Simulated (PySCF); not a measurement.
# C₂H₈OSSi₂: runs on many settings

Which settings matter for C₂H₈OSSi₂ (`CC(=S)[SiH2]O[SiH3]`)?

Programs: PySCF 2.14.0, with density-fitted response routines of our own. Each step states its level of theory. These are calculated values for one molecule, in the gas phase or a continuum, unless marked as measured. Atoms are numbered from 0 throughout.

## 1. The molecule as given

14 atoms, charge 0, multiplicity 1; geometry from: GFN2-xTB.

Bonds of the start (Å): C0–C1 1.48, C1–S2 1.63, C1–Si3 1.90, Si3–O4 1.62, O4–Si5 1.62, C0–H6 1.09, C0–H7 1.09, C0–H8 1.09, Si3–H9 1.46, Si3–H10 1.46, Si5–H11 1.46, Si5–H12 1.46, Si5–H13 1.46.

## 2. Nuclear shieldings: PBE0/pcSseg-1

Job settings and geometry (Å):

```
{"job": {"kind": "nmr", "xc": "PBE0", "basis": "pcSseg-1"}, "charge": 0, "multiplicity": 1}
C     -1.893768    -0.320893     0.567199
C     -1.652456     1.050057     0.051126
S     -2.845165     2.159240     0.019896
Si     0.052785     1.538732    -0.627649
O      1.060319     0.355388    -0.186293
Si     2.402724    -0.537477     0.009605
H     -1.812189    -1.028897    -0.259518
H     -1.118410    -0.585644     1.285983
H     -2.878129    -0.413427     1.022506
H      0.492008     2.784168    -0.010732
H     -0.007079     1.590828    -2.086112
H      2.504437    -1.394572    -1.168563
H      2.157946    -1.293409     1.235876
H      3.536298     0.375458     0.124511
```

Method: GIAO PBE0/pcSseg-1 NMR shielding, non-relativistic, gas phase.

Started as:

```bash
$ OMP_NUM_THREADS=1 python probes_run.py task.json out
```

The driver reads the jobs from task.json and runs them one after another.

The program printed:

```text
coarse grid: 13096 points
cycle   1  E = -1132.6912142330  dE =  5.455e-01  |g| = 7.815e-01  |ddm| = 3.502e+00
cycle   2  E = -1132.4910514577  dE =  2.002e-01  |g| = 1.282e+00  |ddm| = 1.615e+00
cycle   3  E = -1132.8016383769  dE = -3.106e-01  |g| = 1.098e-01  |ddm| = 1.144e+00
cycle   4  E = -1132.8035908614  dE = -1.952e-03  |g| = 6.264e-02  |ddm| = 1.465e-01
cycle   5  E = -1132.8043751981  dE = -7.843e-04  |g| = 3.098e-02  |ddm| = 9.019e-02
cycle   6  E = -1132.8046490550  dE = -2.739e-04  |g| = 3.080e-03  |ddm| = 3.674e-02
cycle   7  E = -1132.8046508927  dE = -1.838e-06  |g| = 8.194e-04  |ddm| = 4.049e-03
final grid: 112200 points
cycle   8  E = -1132.8518024166  dE = -7.146e-06  |g| = 1.102e-02  |ddm| = 2.047e-02
cycle   9  E = -1132.8517285732  dE =  7.384e-05  |g| = 2.015e-02  |ddm| = 2.694e-02
cycle  10  E = -1132.8518279926  dE = -9.942e-05  |g| = 2.726e-03  |ddm| = 2.027e-02
cycle  11  E = -1132.8518299044  dE = -1.912e-06  |g| = 4.125e-04  |ddm| = 2.783e-03
cycle  12  E = -1132.8518299314  dE = -2.699e-08  |g| = 1.202e-04  |ddm| = 3.651e-04
cycle  13  E = -1132.8518299345  dE = -3.138e-09  |g| = 2.670e-05  |ddm| = 1.370e-04
cycle  14  E = -1132.8518299347  dE = -1.980e-10  |g| = 3.929e-06  |ddm| = 3.730e-05
converged SCF energy = -1132.8518299347

GIAO shielding tensors (ppm)
atom      isotropic    diamagn.    paramagn.     s11        s22        s33       span
  0 C      133.538     248.706    -115.167     96.610    129.452    174.553     77.943
  1 C     -146.780     262.197    -408.977   -349.174   -250.477    159.311    508.485
  2 S     -834.227    1055.552   -1889.779  -2622.801   -584.495    704.614   3327.414
  3 Si     405.209     880.615    -475.406    358.076    387.509    470.043    111.967
  4 O      320.833     398.713     -77.880    257.647    331.315    373.538    115.892
  5 Si     390.819     879.855    -489.036    355.698    358.592    458.168    102.470
  6 H       28.202      30.891      -2.689     25.044     28.629     30.934      5.890
  7 H       27.569      31.689      -4.120     23.792     28.903     30.011      6.219
  8 H       28.167      30.169      -2.001     25.598     27.563     31.341      5.743
  9 H       26.898      29.165      -2.268     22.747     26.589     31.357      8.611
 10 H       26.860      29.340      -2.480     23.100     26.269     31.210      8.109
 11 H       26.379      29.298      -2.919     23.291     24.701     31.146      7.856
 12 H       26.330      29.828      -3.499     22.766     25.161     31.061      8.294
 13 H       26.449      28.412      -1.963     22.998     25.009     31.341      8.343
```

Run time: 22 s. Hardware: 1 thread of Arm Neoverse V1, shared host; peak memory 0.8 GiB.

The references, computed at this level on geometries of the same kind, shield at (ppm): 1H TMS 31.72, 13C TMS 186.9, 29Si TMS 349.2, 17O H2O 336.1, 33S CS2 504. Their shielding less the atom's gives the shift. The references are single molecules in the gas phase, so shifts against H2O, NH3, PH3, H3PO4 or CFCl3 are not on the usual liquid scales and can be off by tens of ppm. Atoms listed in one row are averaged.

| atoms | environment | σ (ppm) | δ (ppm) | δ scaled to CDCl3 |
| --- | --- | --- | --- | --- |
| C1 | thiocarbonyl carbon | -146.8 | 333.7 | 319.4 |
| C0 | methyl carbon | 133.5 | 53.4 | 50.2 |
| H11, H12, H13 | hydrogen on a silicon bonded to O | 26.39 | 5.33 | – |
| H9, H10 | hydrogen on a silicon bonded to C, O | 26.88 | 4.84 | – |
| H6, H7, H8 | hydrogen on a methyl carbon | 27.98 | 3.74 | 3.63 |
| S2 | thione sulfur | -834 | 1338 | – |
| Si5 | silicon bonded to O, 3 H | 390.8 | -41.7 | – |
| Si3 | silicon bonded to C, O, 2 H | 405.2 | -56.1 | – |
| O4 | oxygen bonded to 2 Si | 320.8 | 15.2 | – |

The scaled column applies a straight-line fit of computed shieldings to shifts measured in CDCl3, with any fitted terms for Cl, Br or S neighbours (root-mean-square error 0.16 ppm for H, 1.9 ppm for C).

Charges from the same density, by scheme (e):

| atoms | Mulliken | IAO | Hirshfeld | ESP fit |
| --- | --- | --- | --- | --- |
| C0 | -0.17 | -0.43 | -0.12 | -0.19 |
| C1 | -0.58 | -0.31 | -0.04 | 0.11 |
| S2 | -0.05 | -0.05 | -0.10 | -0.21 |
| Si3 | 0.94 | 1.01 | 0.39 | 0.24 |
| O4 | -0.72 | -0.90 | -0.30 | -0.24 |
| Si5 | 0.74 | 0.89 | 0.40 | 0.58 |

Mayer bond orders: C0–C1 1.01, C1–S2 1.89, C1–Si3 0.77, Si3–O4 0.94, O4–Si5 0.91.

## 3. Ultraviolet spectrum: PBE0/def2-SVPD

The job, as its differences from that of step 2:

```diff
@@ -1,2 +1,2 @@
-{"job": {"kind": "nmr", "xc": "PBE0", "basis": "pcSseg-1"}, "charge": 0, "multiplicity": 1}
+{"job": {"kind": "uv", "xc": "PBE0", "basis": "def2-SVPD", "nstates": 6, "ntriplets": 2}, "charge": 0, "multiplicity": 1}
 C     -1.893768    -0.320893     0.567199
```

Method: TDDFT PBE0/def2-SVPD, vertical, gas phase, core orbitals frozen in the response.

The program printed:

```text
coarse grid: 13096 points
cycle   1  E = -1132.2563194804  dE =  5.101e-01  |g| = 7.354e-01  |ddm| = 5.127e+00
cycle   2  E = -1132.0533255605  dE =  2.030e-01  |g| = 1.245e+00  |ddm| = 2.428e+00
cycle   3  E = -1132.3617144259  dE = -3.084e-01  |g| = 9.753e-02  |ddm| = 1.491e+00
cycle   4  E = -1132.3634090728  dE = -1.695e-03  |g| = 5.593e-02  |ddm| = 2.379e-01
cycle   5  E = -1132.3640383508  dE = -6.293e-04  |g| = 2.795e-02  |ddm| = 1.190e-01
cycle   6  E = -1132.3642742224  dE = -2.359e-04  |g| = 2.877e-03  |ddm| = 4.181e-02
cycle   7  E = -1132.3642764500  dE = -2.228e-06  |g| = 6.354e-04  |ddm| = 8.542e-03
final grid: 112200 points
cycle   8  E = -1132.4985132424  dE = -6.879e-06  |g| = 1.038e-02  |ddm| = 8.283e-02
cycle   9  E = -1132.4984381552  dE =  7.509e-05  |g| = 1.955e-02  |ddm| = 3.646e-02
cycle  10  E = -1132.4985385656  dE = -1.004e-04  |g| = 2.451e-03  |ddm| = 2.607e-02
cycle  11  E = -1132.4985401443  dE = -1.579e-06  |g| = 3.480e-04  |ddm| = 3.643e-03
cycle  12  E = -1132.4985401657  dE = -2.146e-08  |g| = 1.149e-04  |ddm| = 5.626e-04
cycle  13  E = -1132.4985401688  dE = -3.083e-09  |g| = 2.388e-05  |ddm| = 2.292e-04
cycle  14  E = -1132.4985401690  dE = -1.835e-10  |g| = 4.007e-06  |ddm| = 5.828e-05
converged SCF energy = -1132.4985401690

Static polarisability (au): isotropic 100.741, principal 78.712 97.186 126.324

Singlet excitations
state   eV       nm        f      main configurations
  1   2.1509    576.4   0.00004   H->L 1.00
  2   5.0816    244.0   0.01675   H->L+1 0.49, H-1->L 0.43
  3   5.1509    240.7   0.00031   H-3->L 0.61, H-2->L 0.19, H-4->L 0.17
  4   5.3636    231.2   0.04054   H->L+1 0.36, H-1->L 0.28, H-2->L 0.23
  5   5.8288    212.7   0.17946   H-2->L 0.36, H->L+2 0.15, H-1->L 0.15
  6   5.8770    211.0   0.06990   H->L+2 0.47, H->L+3 0.25, H-2->L 0.12

Triplet excitations (Tamm-Dancoff, eV): 1.6062 3.0703
```


Frontier orbitals and where they lie:

| orbital | eV | atoms |
| --- | --- | --- |
| HOMO−3 | -8.99 | O4 29 %, Si5 14 %, H13 12 % |
| HOMO−2 | -8.96 | O4 30 %, Si5 14 %, H11 11 % |
| HOMO−1 | -8.36 | S2 39 %, C1 23 %, Si3 8 % |
| HOMO | -6.36 | S2 70 %, C1 16 %, C0 5 % |
| LUMO | -2.47 | S2 41 %, C1 40 %, C0 6 % |
| LUMO+1 | -0.30 | Si5 30 %, Si3 16 %, O4 9 % |
| LUMO+2 | 0.54 | Si5 29 %, S2 12 %, Si3 11 % |

With each of the 6 states as a Gaussian band of 0.4 eV half-width at 1/e, the curve within the window shown has maxima at 213 nm (ε 11,000) L/(mol cm). Beyond the last state computed it falls off for lack of states. The curve at chosen wavelengths:

```csv
nm,ε (L/mol/cm)
201,5045
225,6852
249,1424
273,140
297,4
321,0
345,0
368,0
392,0
416,0
440,0
464,0
488,1
512,1
536,1
560,2
584,2
608,2
632,1
655,1
679,1
703,1
727,0
751,0
775,0
799,0
```

Further results of this job:

| property | computed |
| --- | --- |
| dipole moment (D) | 2.75 |
| polarisability (Å³) | 14.93 |
| HOMO–LUMO gap (eV) | 3.90 |
| −ε(HOMO) (eV) | 6.36 |

## 4. TDDFT and polarisability: BP86/def2-SVPD in chloroform

The job, as its differences from that of step 3:

```diff
@@ -1,2 +1,2 @@
-{"job": {"kind": "uv", "xc": "PBE0", "basis": "def2-SVPD", "nstates": 6, "ntriplets": 2}, "charge": 0, "multiplicity": 1}
+{"job": {"kind": "uv", "xc": "BP86", "basis": "def2-SVPD", "solvent": "chloroform", "nstates": 25, "ntriplets": 2, "tda": true}, "charge": 0, "multiplicity": 1}
 C     -1.893768    -0.320893     0.567199
```

With the program's defaults for keys left out, this is: TDA BP86/def2-SVPD, vertical, IEF-PCM chloroform (non-equilibrium linear response), core orbitals frozen in the response.

The program printed:

```text
coarse grid: 13096 points
cycle   1  E = -1132.8176835949  dE =  4.898e-01  |g| = 8.784e-01  |ddm| = 5.435e+00
cycle   2  E = -1132.0681956748  dE =  7.495e-01  |g| = 2.063e+00  |ddm| = 3.439e+00
cycle   3  E = -1132.9578763315  dE = -8.897e-01  |g| = 2.185e-01  |ddm| = 2.537e+00
cycle   4  E = -1132.9684986775  dE = -1.062e-02  |g| = 1.020e-01  |ddm| = 6.271e-01
cycle   5  E = -1132.9709599663  dE = -2.461e-03  |g| = 3.961e-02  |ddm| = 1.925e-01
cycle   6  E = -1132.9712869654  dE = -3.270e-04  |g| = 2.171e-02  |ddm| = 7.242e-02
cycle   7  E = -1132.9714273890  dE = -1.404e-04  |g| = 2.710e-03  |ddm| = 3.376e-02
cycle   8  E = -1132.9714300169  dE = -2.628e-06  |g| = 8.698e-04  |ddm| = 6.593e-03
final grid: 112200 points
cycle   9  E = -1133.1547069699  dE = -2.736e-05  |g| = 7.543e-03  |ddm| = 1.189e-01
cycle  10  E = -1133.1546592660  dE =  4.770e-05  |g| = 1.681e-02  |ddm| = 2.819e-02
cycle  11  E = -1133.1547170506  dE = -5.778e-05  |g| = 1.889e-03  |ddm| = 2.061e-02
cycle  12  E = -1133.1547180176  dE = -9.671e-07  |g| = 5.453e-04  |ddm| = 2.854e-03
cycle  13  E = -1133.1547181413  dE = -1.237e-07  |g| = 1.846e-04  |ddm| = 8.706e-04
cycle  14  E = -1133.1547181164  dE =  2.490e-08  |g| = 2.465e-05  |ddm| = 3.107e-04
cycle  15  E = -1133.1547181166  dE = -1.901e-10  |g| = 8.772e-06  |ddm| = 6.780e-05
converged SCF energy = -1133.1547181166

Static polarisability (au): isotropic 132.490, principal 103.293 130.881 163.297

Singlet excitations
state   eV       nm        f      main configurations
  1   2.1604    573.9   0.00016   H->L 1.00
  2   3.9330    315.2   0.00694   H-1->L 0.76, H-3->L 0.23
  3   4.1327    300.0   0.00074   H-2->L 0.98
  4   4.5168    274.5   0.01124   H->L+1 0.95
  5   5.1201    242.2   0.00101   H-4->L 0.97
  6   5.2520    236.1   0.13770   H-5->L 0.55, H-3->L 0.26, H-1->L 0.08
  7   5.4668    226.8   0.06299   H->L+2 0.98
  8   5.6581    219.1   0.05722   H->L+3 0.67, H-5->L 0.18
  9   5.7493    215.7   0.06816   H->L+4 0.78, H->L+3 0.17
 10   5.9852    207.2   0.16289   H->L+6 0.35, H-3->L 0.17, H-5->L 0.14
 11   6.1092    202.9   0.00618   H->L+5 0.96
 12   6.1719    200.9   0.01681   H-6->L 0.72, H->L+6 0.14
 13   6.2276    199.1   0.08675   H->L+6 0.36, H->L+7 0.18, H-6->L 0.15
 14   6.2833    197.3   0.08262   H->L+7 0.74, H->L+6 0.09
 15   6.3622    194.9   0.00394   H-1->L+1 0.99
 16   6.5535    189.2   0.03968   H->L+8 0.86
 17   6.5865    188.2   0.00670   H-7->L 0.77, H-6->L 0.08
 18   6.6829    185.5   0.00499   H-2->L+1 0.84, H->L+9 0.14
 19   6.7364    184.1   0.02565   H->L+9 0.69, H-2->L+1 0.14
 20   6.7662    183.2   0.04016   H-8->L 0.83, H-3->L+1 0.09
 21   6.7851    182.7   0.00818   H-3->L+1 0.90, H-8->L 0.08
 22   6.9386    178.7   0.02782   H->L+10 0.94
 23   7.1587    173.2   0.08930   H->L+11 0.95
 24   7.2809    170.3   0.00102   H->L+12 0.93
 25   7.3222    169.3   0.00611   H-1->L+2 0.98

Triplet excitations (Tamm-Dancoff, eV): 1.6542 3.2283
```


This run: HOMO -5.38 eV, LUMO -3.45 eV; lowest singlet 2.16 eV.

[end of part 1 of 2]
